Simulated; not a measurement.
**HfTaN3: one candidate of a structure search**

Aim: relax a trial structure of HfTaN3 and see where it ends.

Method: DFT PBE, scalar-relativistic, plane waves, PAW.

## Step 1: The structure to begin with

Symmetry: Cc, No. 9, monoclinic system. The conventional cell has a = 5.651 Å, b = 5.515 Å, c = 8.694 Å, α = 90.00°, β = 105.93°, γ = 90.00°. Hf (site symmetry 1) is surrounded by 5 N at 2.11 to 2.21 Å. Ta (site symmetry 1) is surrounded by 5 N at 1.92 to 2.25 Å. N (site symmetry 1) has 2 Ta at 2.03 to 2.25 Å and 2 Hf at 2.17 to 2.18 Å in its first shell of neighbours. N (site symmetry 1) is surrounded by 2 Ta at 2.02 to 2.06 Å and 1 Hf at 2.21 Å. N (site symmetry 1) is surrounded by 1 Ta at 1.92 Å and 2 Hf at 2.11 to 2.14 Å.

Structure file:

```
Hf Ta N
1.0
     2.82538   -2.75766    0.00000
     2.82538    2.75766    0.00000
    -2.38691    0.00000    8.36019
Hf Ta N
2 2 6
Direct
  0.01601 0.77896 0.55352
  0.77896 0.01601 0.05352
  0.38988 0.62051 0.25976
  0.62051 0.38988 0.75976
  0.32163 0.10954 0.16056
  0.74565 0.90517 0.79128
  0.61743 0.49444 0.98502
  0.49444 0.61743 0.48502
  0.90517 0.74565 0.29128
  0.10954 0.32163 0.66056
```

The start is the relaxed end of an invented cell (made as: species swapped into a database cell of TiPbO3 (Pmmm, No. 47)), taken up again for a closer look.

## Step 2: Probe: one point on a coarse mesh

Input file input.yaml:

```yaml
crystal:
  lattice:
    - [2.825377, -2.7576622, 0.0]
    - [2.825377, 2.7576622, 0.0]
    - [-2.3869059, 0.0, 8.360188]
  atoms:
    - { symbol: Hf, position: [0.016011, 0.778962, 0.553523] }
    - { symbol: Hf, position: [0.778962, 0.016011, 0.053523] }
    - { symbol: Ta, position: [0.389881, 0.620509, 0.259763] }
    - { symbol: Ta, position: [0.620509, 0.389881, 0.759763] }
    - { symbol: "N", position: [0.321633, 0.109539, 0.160557] }
    - { symbol: "N", position: [0.74565, 0.905169, 0.791284] }
    - { symbol: "N", position: [0.617428, 0.494441, 0.985017] }
    - { symbol: "N", position: [0.494441, 0.617428, 0.485017] }
    - { symbol: "N", position: [0.905169, 0.74565, 0.291284] }
    - { symbol: "N", position: [0.109539, 0.321633, 0.660557] }
basis:
  ecutwfc: 420
kpoints:
  mp_grid: { grid: [4, 4, 2] }
hamiltonian:
  xc: pbe
scf:
  occupations: { method: gaussian, width: 0.1 }
  lower_state_search: "off"
output:
  forces: true
  stress: true
  eigenvalues: true
```

Run with:

```sh
dft run input.yaml --threads 4 --pin off --max-ram 8192MiB --backend cpu --events-out ev --progress --plain --runs-dir out
```

Log (excerpt; [...] marks lines left out):

```text
Warning: RAYON_NUM_THREADS=4 ignored (pool sized by the plan → 4); use --threads N
[...]
Pseudopotentials: kind: paw
Pseudopotential: Hf, paw, valence charge 26, recommended cutoff 420 eV (normal), Hf.paw
Pseudopotential: Ta, paw, valence charge 13, recommended cutoff 420 eV (normal), Ta.paw
Pseudopotential: N, paw, valence charge 5, recommended cutoff 420 eV (normal), N.paw
Functional definition: PBE
[...]
Crystal: 10 atoms, lattice volume = 130.276 Å³
Basis set: ecut = 420 eV, 2573 PW (Γ), exchange–correlation on 54×54×120 points (8 copies of the dense FFT grid, shifted against one another)
Bands: 65, of which v1, the nominal top of the filled ones, is band 54 counted from 1 (53 counted from 0)
Symmetry: 2 space group operations
Space group: Cc (ITA 9), of the structure as read, at distance tolerance 5.1e-5 Å
k-points: 14 of 32 (time reversal used)
[...]
SCF iter   1: F=—  HF=-53623.423161 eV  |F-HF|=—  |Δ(HF+E_count)|=         —  Δρ=5.49e-3  dr2=2.10e-2  ethr=1.77e-3  ⟨swp⟩=5.1  Hψ=3489  notcnv=0
[...]
SCF iter   8: F=-53623.424588 eV  HF=-53623.424588 eV  |F-HF|=4.26e-8  |Δ(HF+E_count)|=   1.16e-7  Δρ=8.48e-6  dr2=9.99e-8  ethr=9.26e-11  ⟨swp⟩=9.9  Hψ=3620  notcnv=0
[...]
SCF converged after 8 iterations
Free energy (F): -53623.424588 eV
[...]
E sigma→0 (E₀):  -53623.424588 eV
Fermi energy:    14.681478 eV
[...]
--- Forces (eV/Å), atoms counted from 1 ---
  atom   1  Hf    -0.00231592    -0.00240125     0.00979245
  atom   2  Hf    -0.00231592     0.00240125     0.00979245
  atom   3  Ta     0.04851563     0.05695925     0.00877980
  atom   4  Ta     0.04851563    -0.05695925     0.00877980
  atom   5  N      0.00108421     0.00657717     0.00020600
  atom   6  N     -0.05896782     0.06991922    -0.02266764
  atom   7  N      0.01170053    -0.00096463     0.00385189
  atom   8  N      0.01170053     0.00096463     0.00385189
[...]
--- Stress (GPa, compression-positive) ---
        0.052745      -0.000000      -0.042129
       -0.000000       0.059761       0.000000
       -0.042129       0.000000      -0.012291
  P = ⅓ Tr σ = 0.0334 GPa (0.334 kbar)
--- Band table (eV; the first three rows and the last of 14) ---
[...]
```

Wall time 5.1 s (4 threads of Arm Neoverse N1, shared host); peak memory 0.51 GiB.

From the probe: pressure 0.0 GPa, largest force 0.09 eV/Å, gap on this mesh 1.37 eV. The relaxation goes to the converged mesh at once.

## Step 3: Full relaxation

input.yaml: that of step 2 with these lines changed.

```diff
@@ -19,3 +19,3 @@
 kpoints:
-  mp_grid: { grid: [4, 4, 2] }
+  mp_grid: { grid: [8, 8, 4] }
 hamiltonian:
@@ -23,4 +23,3 @@
 scf:
-  occupations: { method: gaussian, width: 0.1 }
-  lower_state_search: "off"
+  occupations: { method: gaussian, width: 0.02 }
 output:
@@ -29 +28,10 @@
   eigenvalues: true
+  write_density: true
+  write_potential: true
+  elf: true
+  volumetric_format: npy
+relax:
+  adjacent_minimum: "off"
+  f_tol: 0.01
+  max_steps: 80
+  cell: { stress_tol: 0.05 }
```

Run with:

```sh
dft run input.yaml --threads 4 --pin off --max-ram 8192MiB --backend cpu --events-out ev --progress --plain --runs-dir out
```

Log:

```text
Warning: RAYON_NUM_THREADS=4 ignored (pool sized by the plan → 4); use --threads N
Engine: dft, aarch64-unknown-linux-gnu
Pseudopotentials: kind: paw
Pseudopotential: Hf, paw, valence charge 26, recommended cutoff 420 eV (normal), Hf.paw
Pseudopotential: Ta, paw, valence charge 13, recommended cutoff 420 eV (normal), Ta.paw
Pseudopotential: N, paw, valence charge 5, recommended cutoff 420 eV (normal), N.paw
Functional definition: PBE
  parameter kappa = 0.804
  parameter beta = 0.06672455060314922
  exchange = pbe_x(kappa = kappa, mu = beta*pi^2/3)
  correlation = pbe_c(beta = beta)
Crystal: 10 atoms, lattice volume = 130.276 Å³
Basis set: ecut = 420 eV, 2573 PW (Γ), exchange–correlation on 54×54×120 points (8 copies of the dense FFT grid, shifted against one another)
Bands: 65, of which v1, the nominal top of the filled ones, is band 54 counted from 1 (53 counted from 0)
Symmetry: 2 space group operations
Space group: Cc (ITA 9), of the structure as read, at distance tolerance 5.1e-5 Å
k-points: 78 of 256 (time reversal used)
Non-local potential: Hf, projectors of the file, l = 0: 3, l = 1: 2, l = 2: 2, l = 3: 3
Non-local potential: Ta, projectors of the file, l = 0: 3, l = 1: 2, l = 2: 2, l = 3: 1
Non-local potential: N, projectors of the file, l = 0: 2, l = 1: 2, l = 2: 1
PAW form: soft (Blöchl's): semilocal exchange-correlation on the pseudo side does not see the compensation charge
PAW one-centre angular grid: Hf, 590 points (default); XC on 64 Gauss nodes
PAW one-centre angular grid: Ta, 590 points (default); XC on 64 Gauss nodes
PAW one-centre angular grid: N, 110 points (default); XC on 64 Gauss nodes
Initial density: superposition of atomic densities (neutral atoms: chi_scale 0, normalization atom), corrected by the library's trained network
Initial wavefunctions: pseudopotential atomic-orbital guess
Functional: x = pbe(κ = 0.804, μ = 0.2195149727645171), c = pbe(β = 0.06672455060314922)
SCF iter   1: F=—  HF=-53623.433723 eV  |F-HF|=—  |Δ(HF+E_count)|=         —  Δρ=5.33e-3  dr2=1.90e-2  ethr=1.77e-3  ⟨swp⟩=5.2  Hψ=19172  notcnv=0  defer=34
preconditioner: auto → Resta (q_TF=auto, 2.644 Å⁻¹)  ε∞=5.4  [insulator: Δε(μ)=1.397 eV  Ē_g=14.627 eV  σ=0.020 eV  W_gap=1.00  n_scr=44 (ndim 8)  ℏωp=30.5 eV  f_vac=0.057  D(μ)=0.00/eV (n_scr^D=0)  ε∞_Penn≈5.4]
SCF iter   2: F=—  HF=-53623.434532 eV  |F-HF|=—  |Δ(HF+E_count)|=   8.09e-4  Δρ=2.77e-3  dr2=4.67e-3  ethr=1.76e-5  ⟨swp⟩=2.0  Hψ=7847  notcnv=0  defer=396
SCF iter   3: F=—  HF=-53623.435989 eV  |F-HF|=—  |Δ(HF+E_count)|=   1.46e-3  Δρ=9.50e-4  dr2=1.08e-3  ethr=4.32e-6  ⟨swp⟩=2.0  Hψ=8100  notcnv=0  defer=396
SCF iter   4: F=—  HF=-53623.436002 eV  |F-HF|=—  |Δ(HF+E_count)|=   1.32e-5  Δρ=2.18e-4  dr2=4.99e-5  ethr=1.00e-6  ⟨swp⟩=2.0  Hψ=7638  notcnv=0  defer=396
SCF iter   5: F=—  HF=-53623.435988 eV  |F-HF|=—  |Δ(HF+E_count)|=   1.38e-5  Δρ=9.94e-5  dr2=1.18e-5  ethr=4.62e-8  ⟨swp⟩=2.0  Hψ=8730  notcnv=0  defer=396
SCF iter   6: F=—  HF=-53623.435989 eV  |F-HF|=—  |Δ(HF+E_count)|=   6.80e-7  Δρ=3.04e-5  dr2=1.41e-6  ethr=1.09e-8  ⟨swp⟩=2.0  Hψ=8730  notcnv=0  defer=396
SCF iter   7: F=—  HF=-53623.435990 eV  |F-HF|=—  |Δ(HF+E_count)|=   8.59e-7  Δρ=1.23e-5  dr2=2.43e-7  ethr=1.31e-9  ⟨swp⟩=2.0  Hψ=7638  notcnv=0  defer=396
SCF iter   8: F=—  HF=-53623.435990 eV  |F-HF|=—  |Δ(HF+E_count)|=   1.42e-7  Δρ=9.36e-6  dr2=1.26e-7  ethr=9.26e-11  ⟨swp⟩=15.2  Hψ=38153  notcnv=0
SCF iter   9: F=-53623.435990 eV  HF=-53623.435990 eV  |F-HF|=4.63e-9  |Δ(HF+E_count)|=   6.82e-9  Δρ=2.25e-6  dr2=6.17e-9  ethr=9.26e-11  ⟨swp⟩=8.4  Hψ=30992  notcnv=0
SCF 1 converged in 9 iterations: F = -53623.435990 eV  dr2 = 6.17e-9
relax step   1: F+E_penalty+E_count = -53623.43599005 eV  Δ(F+E_penalty+E_count) = +0.000e0 eV  max|allowed force component| = 7.044e-4 eV/Å  Δτ_max = 0.0000 Å  P = +0.007 GPa  Ω = 130.276 Å³  (9 SCF iters, dr2 threshold 1.00e-7 eV, accepted)
Initial density: handed on by an earlier stage of this run
Initial wavefunctions: pseudopotential atomic-orbital guess (no wavefunctions were taken with the density)
iter 1 solved again at ethr=1.89e-8 eV; its pass at ethr=3.10e-3 eV (dr2=2.05e-5 eV) is discarded
SCF iter   1: F=—  HF=-53623.436033 eV  |F-HF|=—  |Δ(HF+E_count)|=         —  Δρ=3.18e-6  dr2=7.10e-9  ethr=1.89e-8  ⟨swp⟩=4.0  Hψ=36413  notcnv=0
preconditioner: auto → Resta (q_TF=auto, 2.644 Å⁻¹)  ε∞=5.4  [insulator: Δε(μ)=1.375 eV  Ē_g=14.621 eV  σ=0.020 eV  W_gap=1.00  n_scr=44 (ndim 8)  ℏωp=30.5 eV  f_vac=0.059  D(μ)=0.00/eV (n_scr^D=0)  ε∞_Penn≈5.4]
SCF iter   2: F=—  HF=-53623.435990 eV  |F-HF|=—  |Δ(HF+E_count)|=   4.34e-5  Δρ=1.72e-6  dr2=2.98e-9  ethr=6.57e-12  ⟨swp⟩=3.0  Hψ=11210  notcnv=0
SCF iter   3: F=—  HF=-53623.435990 eV  |F-HF|=—  |Δ(HF+E_count)|=   2.46e-9  Δρ=8.29e-7  dr2=1.02e-9  ethr=2.76e-12  ⟨swp⟩=2.0  Hψ=6380  notcnv=0
SCF iter   4: F=—  HF=-53623.435990 eV  |F-HF|=—  |Δ(HF+E_count)|=   1.19e-9  Δρ=4.88e-7  dr2=2.87e-10  ethr=1.00e-12  ⟨swp⟩=2.0  Hψ=8034  notcnv=0
SCF iter   5: F=-53623.435990 eV  HF=-53623.435990 eV  |F-HF|=3.64e-11  |Δ(HF+E_count)|=  7.28e-12  Δρ=2.42e-7  dr2=4.11e-11  ethr=1.00e-12  ⟨swp⟩=6.4  Hψ=23917  notcnv=0
SCF 2 converged in 5 iterations: F = -53623.435990 eV  dr2 = 4.11e-11
relax step   2: F+E_penalty+E_count = -53623.43599005 eV  Δ(F+E_penalty+E_count) = -1.877e-9 eV  max|allowed force component| = 7.056e-4 eV/Å  Δτ_max = 0.0000 Å  P = +0.007 GPa  Ω = 130.276 Å³  stress off target by 2.81e-2 GPa  SCF on the basis re-selected at this cell (its energy is not comparable with the rows above)  (5 SCF iters)
basis re-selected at this cell: Δ(F+E_penalty+E_count) = -1.877e-9 eV, ΔP = +0.000 GPa vs the last step (what re-selecting the basis moved, of the pressure what is left beyond the Pulay correction that the steps carried, after the strain that the cell walked since its last selection, with what the two solves' SCF thresholds leave and, on support functions, any second-order correction that the steps lacked; it is no measure of the basis error at this ecutwfc). This SCF's stress stands 2.81e-2 GPa from its target on what of the cell is left free (relax.cell.stress_tol is 5.00e-2 GPa) and its largest allowed force component is 7.06e-4 eV/Å (relax.f_tol is 1.00e-2 eV/Å): within both
SCF converged after 5 iterations
Free energy (F): -53623.435990 eV
Harris-Foulkes:  -53623.435990 eV  (|F-HF|=3.64e-11)
Internal energy: -53623.435990 eV  (E = F + TS)
E sigma→0 (E₀):  -53623.435990 eV
Fermi energy:    14.677600 eV
--- Per-component energies (eV) ---
  E_band       = -359.088416
  E_kinetic    = 2354.675877
  E_local      = -15005.013489  (includes V_loc(G=0)·N_el)
  E_nonlocal   = -2182.572003
  E_hartree    = 6682.274570
  E_xc         = -1396.821346
  E_vxc        = -1397.687335  (∫ρ·V_xc dr)
  E_paw        = -31411.528891  (= ΣΔE_a)
  E_vpaw       = 2506.959035  (= ΣTr[D̂ρ^β])
  E_aug_tail   = 0.000830  (compensation charges beyond the density's cutoff)
  E_ewald      = -12664.451537
  E_smearing   = -0.000000  (= −TS)
  E_closure    = 0.000000  (closes the sum)
  Σ components = -53623.435990   (vs F -53623.435990, Δ=0.00e0)
--- Forces (eV/Å), atoms counted from 1 ---
  atom   1  Hf     0.00005855    -0.00032810    -0.00035880
  atom   2  Hf     0.00005855     0.00032810    -0.00035880
  atom   3  Ta     0.00047231    -0.00018710     0.00046152
  atom   4  Ta     0.00047231     0.00018710     0.00046152
  atom   5  N     -0.00030970    -0.00027053    -0.00070580
  atom   6  N     -0.00047985     0.00002370     0.00016817
  atom   7  N      0.00025893    -0.00030498     0.00043416
  atom   8  N      0.00025893     0.00030498     0.00043416
  atom   9  N     -0.00047985    -0.00002370     0.00016817
  atom  10  N     -0.00030970     0.00027053    -0.00070580
  max |Σ_I F_I| component: 1.51e-6 eV/Å
--- Stress (GPa, compression-positive) ---
       -0.005446      -0.000000      -0.004144
       -0.000000      -0.000832       0.000000
       -0.004144       0.000000       0.027594
  P = ⅓ Tr σ = 0.0071 GPa (0.071 kbar)
--- Band table (eV; the first three rows and the last of 78) ---
  k-point 0: bands = ["-53.8802", "-53.8801", "-47.2331", "-47.2331", "-20.5810", "-20.5754", "-20.4470", "-20.4465", "-20.3767", "-20.3763", "-16.0542", "-16.0247", "-15.9638", "-15.9618", "-15.9401", "-15.9314", "-1.0932", "-0.1524", "0.5059", "0.6720", "0.7074", "0.8437", "2.8381", "2.8397", "2.8491", "2.8492", "2.8568", "2.8594", "2.8628", "2.8650", "2.8775", "2.8779", "2.8991", "2.9276", "2.9327", "2.9636", "9.1343", "9.7402", "9.7508", "10.0041", "10.1330", "10.1645", "10.3054", "10.5468", "10.7810", "11.1157", "11.2876", "11.6321", "11.7793", "11.8355", "12.5171", "12.9475", "13.5958", "13.6763", "15.3651", "16.8434", "17.4136", "17.6984", "18.1672", "18.4990", "18.5459", "18.8321", "19.0301", "19.1338", "19.3392"]
  k-point 1: bands = ["-53.8802", "-53.8801", "-47.2331", "-47.2331", "-20.5802", "-20.5762", "-20.4469", "-20.4466", "-20.3766", "-20.3763", "-16.0496", "-16.0287", "-15.9636", "-15.9622", "-15.9390", "-15.9328", "-0.9935", "-0.3653", "0.6025", "0.6879", "0.7051", "0.8462", "2.8384", "2.8395", "2.8492", "2.8493", "2.8573", "2.8593", "2.8630", "2.8646", "2.8775", "2.8778", "2.9021", "2.9203", "2.9405", "2.9603", "9.2343", "9.6960", "9.8336", "9.9979", "10.1177", "10.1384", "10.2799", "10.4192", "10.7600", "10.8984", "11.5195", "11.7542", "11.8377", "12.0299", "12.3657", "12.9970", "13.3829", "13.4915", "15.5512", "16.5462", "17.4934", "17.6409", "18.2289", "18.5276", "18.8146", "19.0012", "19.0647", "19.3008", "19.3392"]
  k-point 2: bands = ["-53.8802", "-53.8802", "-47.2331", "-47.2331", "-20.5782", "-20.5782", "-20.4468", "-20.4468", "-20.3764", "-20.3764", "-16.0389", "-16.0389", "-15.9631", "-15.9631", "-15.9361", "-15.9361", "-0.7211", "-0.7211", "0.6552", "0.6552", "0.8071", "0.8071", "2.8390", "2.8390", "2.8494", "2.8494", "2.8585", "2.8585", "2.8636", "2.8636", "2.8777", "2.8777", "2.9103", "2.9103", "2.9515", "2.9515", "9.4859", "9.4859", "9.9795", "9.9795", "10.1039", "10.1039", "10.2582", "10.2582", "10.7689", "10.7689", "11.7397", "11.7397", "12.0264", "12.0264", "12.6706", "12.6706", "13.2493", "13.2493", "16.0191", "16.0191", "17.5228", "17.5228", "18.5435", "18.5435", "18.9962", "18.9962", "19.3236", "19.3236", "19.6440"]
  k-point 77: bands = ["-53.8790", "-53.8790", "-47.2308", "-47.2308", "-20.5715", "-20.5715", "-20.5083", "-20.5083", "-20.4262", "-20.4262", "-16.0675", "-16.0675", "-16.0316", "-16.0316", "-15.9917", "-15.9917", "1.0113", "1.0113", "1.1930", "1.1930", "1.3041", "1.3041", "2.8260", "2.8260", "2.8334", "2.8334", "2.8514", "2.8514", "2.8591", "2.8591", "2.8884", "2.8884", "2.9124", "2.9124", "2.9363", "2.9363", "8.3032", "8.3032", "8.6057", "8.6057", "9.5875", "9.5875", "9.7724", "9.7724", "10.9384", "10.9384", "11.3274", "11.3274", "12.3601", "12.3601", "12.5297", "12.5297", "13.0088", "13.0088", "16.4117", "16.4117", "17.1320", "17.1320", "17.8798", "17.8798", "18.4397", "18.4397", "18.8125", "18.8125", "19.3397"]
--- Relaxed structure (1 steps of the walk, 1 accepted, 1 SCFs on fresh bases) ---
  F+E_penalty+E_count = -53623.43599005 eV   max|allowed force component| = 7.056e-4 eV/Å   (the final SCF, on the basis selected at the relaxed cell)
  cell:  # Å, volume = 130.2757 Å³
    - [2.825377, -2.7576622, 0.0]
    - [2.825377, 2.7576622, 0.0]
    - [-2.3869059, 0.0, 8.360188]
  atoms:
    - { symbol: Hf, position: [0.01601099999999997, 0.7789620000000002, 0.5535230000000001] }
    - { symbol: Hf, position: [0.7789620000000002, 0.016010999999999994, 0.05352300000000001] }
    - { symbol: Ta, position: [0.389881, 0.620509, 0.2597630000000001] }
    - { symbol: Ta, position: [0.620509, 0.38988100000000003, 0.7597630000000001] }
    - { symbol: N, position: [0.32163299999999995, 0.10953900000000001, 0.16055700000000003] }
    - { symbol: N, position: [0.7456500000000001, 0.905169, 0.7912840000000002] }
    - { symbol: N, position: [0.6174280000000001, 0.4944410000000001, 0.9850170000000001] }
    - { symbol: N, position: [0.49444100000000013, 0.6174280000000001, 0.48501700000000003] }
    - { symbol: N, position: [0.9051690000000001, 0.7456500000000001, 0.29128400000000004] }
    - { symbol: N, position: [0.10953900000000003, 0.321633, 0.6605570000000001] }
```

Run time: 92 s. Hardware: 4 threads of Arm Neoverse N1, shared host; peak memory 0.82 GiB.

Relaxation path:

```
step  energy from step 1 (eV/cell)  largest force component (eV/Å)  pressure (GPa)  volume (Å³)
   1                        0.0000                          0.0007            0.01       130.28
   2                        0.0000                          0.0007            0.01       130.28
```

Step 1 is the start. Step 2 repeats the geometry before it on a plane-wave basis chosen anew for that cell, so its energy need not be comparable with the rows above.

Lengths and angles in the start's conventional setting:

|  | before | after | change |
| --- | --- | --- | --- |
| a (Å) | 5.651 | 5.651 | 0.0 % |
| b (Å) | 5.515 | 5.515 | 0.0 % |
| c (Å) | 8.694 | 8.694 | 0.0 % |
| volume (Å³/atom) | 13.03 | 13.03 | 0.0 % |
| shortest distance (Å) | 1.923 | 1.923 | 0.0 % |
| space group (0.01 Å) | Cc | Cc | same |

The run keeps the 2 symmetry operations of the start, so it could not have lowered the symmetry.

The maps below are laid out on this run's own conventional cell (a, b, c = 5.651, 5.515, 8.694 Å).

Density in a lattice plane of the grid's cell (edges 5.65 and 8.69 Å, at 0.106 of the third edge), which holds Hf and Ta and N.

Values in e/Å³, 12 rows by 8 columns:
```
 0.22  0.05  0.03  0.08  0.25  0.22  0.30  0.61
 0.43  0.08  0.08  0.11  0.13  0.22  1.37  2.69
 0.28  0.34  0.90  0.44  0.21  0.36  2.24  2.09
 0.25  2.07  3.60  0.69  0.16  0.17  0.31  0.26
 0.26  1.04  0.97  0.24  0.40  0.58  0.21  0.16
 0.09  0.11  0.09  0.30  2.73  2.49  0.32  0.12
 0.05  0.03  0.05  0.33  1.66  0.88  0.17  0.10
 0.07  0.03  0.06  0.39  2.92  1.62  0.27  0.23
 0.08  0.07  0.17  2.36  3.30  2.40  0.34  0.23
 0.71  0.22  0.29  0.84  1.76  0.28  0.19  0.66
 8.40  0.27  0.13  0.09  0.15  0.22  0.95 21.40
 1.79  0.08  0.04  0.07  0.32  0.42  1.85 13.92
```
Columns run along the first of these edges and rows up along the second, over one cell in 8 and 12 even steps from the bottom left corner. Atoms in the plane (fractional): Hf at (0.90, 0.05), Ta at (0.51, 0.26), N at (0.83, 0.79), N at (0.22, 0.66).

ELF in the same plane.

Ten even steps from '0' (0.02) to '9' (0.85):
```
0000002688511342
5200002465213566
8300011111259899
7214652000498259
3169996201598798
1697698311368984
3882397311112321
3898983146531000
1688721599984100
0243115984796100
0000027987884100
1000026777532232
2000011355312565
1000004856724765
0011117505724542
0024316888312210
5125512552010157
9413410011211799
9301100246515999
6000001578625999
```
Columns run along the first of these edges and rows up along the second, over one cell in 16 and 20 even steps from the bottom left corner. Atoms in the plane (fractional): Hf at (0.90, 0.05), Ta at (0.51, 0.26), N at (0.83, 0.79), N at (0.22, 0.66).

Both are smooth fields of the valence electrons: close to the nuclei they are not physical.

Maxima of ELF outside the ion cores: 0.85 in the shell around N, 0.6 Å from N; 0.84 on the N–Ta line, 0.7 Å from N; 0.84 beside N, off the lines to its neighbours, 0.7 Å from N.

## Step 4: Summary of results

| quantity | value |
| --- | --- |
| symmetry at the end (tolerance 0.02 Å) | space group Cc (No. 9) |
| conventional cell | a = 5.651 Å, b = 5.515 Å, c = 8.694 Å, α = 90.00°, β = 105.93°, γ = 90.00° |
| volume | 13.03 Å³/atom |
| energy over the elements (uncorrected; H, N, O, F and Cl as molecules) | -1.21 eV/atom |
| gap on the mesh | 1.38 eV |

The space group Cc (No. 9) is kept, at nearly the size of the first guess. It lies below the elements, which doesn't yet make it stable: competing phases were not computed in this session. No finished test with a distortion of lower symmetry is shown, so the end may be a saddle point. Spin-orbit coupling is left out, which matters for the bands of Hf, Ta.
